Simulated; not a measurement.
**ZrH3: from a guess to a relaxed structure**

Aim: relax a trial structure of ZrH3 and see where it ends.

Method: DFT PBE, scalar-relativistic, plane waves, PAW.

**1. The starting structure**

It takes space group Im-3m (No. 229, cubic). Conventional cell: a = 4.408 Å, b = 4.408 Å, c = 4.408 Å, α = 90.00°, β = 90.00°, γ = 90.00°. Zr (site symmetry m-3m) is surrounded by 6 H at 2.20 Å. H (site symmetry 4/mmm) is surrounded by 2 Zr at 2.20 Å and 4 H at 2.20 Å.

Coordinates:

```cif
data_structure
_symmetry_space_group_name_H-M 'P 1'
_symmetry_Int_Tables_number 1
_cell_length_a 3.8175
_cell_length_b 3.8175
_cell_length_c 3.8175
_cell_angle_alpha 109.471
_cell_angle_beta 109.471
_cell_angle_gamma 109.471
_cell_volume 42.83
loop_
_atom_site_label
_atom_site_type_symbol
_atom_site_fract_x
_atom_site_fract_y
_atom_site_fract_z
_atom_site_occupancy
Zr1 Zr 0.00000 0.00000 0.00000 1
H1 H 0.00000 0.50000 0.50000 1
H2 H 0.50000 0.00000 0.50000 1
H3 H 0.50000 0.50000 0.00000 1
```

A structure generator made this guess: random cell by space group and Wyckoff sites (Im-3m, No. 229). Lengths come from tabulated atomic sizes and are only a guess.

**2. The guess as it stands, on a coarse mesh**

input.yaml reads:

```yaml
crystal:
  lattice:
    - [-2.20405441, 2.20405441, 2.20405441]
    - [2.20405441, -2.20405441, 2.20405441]
    - [2.20405441, 2.20405441, -2.20405441]
  atoms:
    - { symbol: Zr, position: [0.0, 0.0, 0.0] }
    - { symbol: H, position: [0.0, 0.5, 0.5] }
    - { symbol: H, position: [0.5, 0.0, 0.5] }
    - { symbol: H, position: [0.5, 0.5, 0.0] }
basis:
  ecutwfc: 420
kpoints:
  mp_grid: { grid: [6, 6, 6] }
hamiltonian:
  xc: pbe
scf:
  occupations: { method: gaussian, width: 0.1 }
  lower_state_search: "off"
output:
  forces: true
  stress: true
  eigenvalues: true
```

Started as:

```console
dft run input.yaml --threads 1 --pin off --max-ram 2560MiB --backend cpu --events-out ev --progress --plain --runs-dir out
```

What it wrote (excerpt; [...] marks lines left out):

```text
Warning: RAYON_NUM_THREADS=1 ignored (pool sized by the plan → 1); use --threads N
[...]
Pseudopotentials: kind: paw
Pseudopotential: Zr, paw, valence charge 12, recommended cutoff 420 eV (normal), Zr.paw
Pseudopotential: H, paw, valence charge 1, recommended cutoff 420 eV (normal), H.paw
Functional definition: PBE
[...]
Crystal: 4 atoms, lattice volume = 42.828 Å³
Basis set: ecut = 420 eV, 887 PW (Γ), exchange–correlation on 54×54×54 points (8 copies of the dense FFT grid, shifted against one another)
Bands: 12, of which v1, the nominal top of the filled ones, is band 8 counted from 1 (7 counted from 0)
Symmetry: 48 space group operations
Space group: Im-3m (ITA 229), of the structure as read, at distance tolerance 3.5e-5 Å
[...]
Free energy (F): -4229.894156 eV
[...]
E sigma→0 (E₀):  -4229.887680 eV
Entropy (-TS):   -0.012951 eV (-3.238 meV/atom)
Fermi energy:    7.787684 eV
[...]
--- Forces (eV/Å), atoms counted from 1 ---
  atom   1  Zr    -0.00000000     0.00000000     0.00000000
  atom   2  H      0.00000000    -0.00000000    -0.00000000
  atom   3  H      0.00000000     0.00000000    -0.00000000
  atom   4  H      0.00000000    -0.00000000    -0.00000000
[...]
--- Stress (GPa, compression-positive) ---
      -17.028334      -0.000000      -0.000000
       -0.000000     -17.028334       0.000000
        0.000000      -0.000000     -17.028334
  P = ⅓ Tr σ = -17.0283 GPa (-170.283 kbar)
--- Band table (eV; the first three rows and the last of 16) ---
  k-point 0: bands = ["-42.4861", "-20.3671", "-20.3671", "-20.3671", "-0.6295", "5.4475", "5.4475", "7.8549", "7.8549", "7.8549", "14.0586", "14.0586"]
[...]
```

Wall time 0.64 s (1 thread of AMD EPYC 7B13 (Zen 3), shared host); peak memory 0.32 GiB.

From the probe: pressure -17.0 GPa, largest force 0.00 eV/Å, gap on this mesh none (metal). A cheap, loose relaxation comes first.

(Part 1 of 3 ends here.)
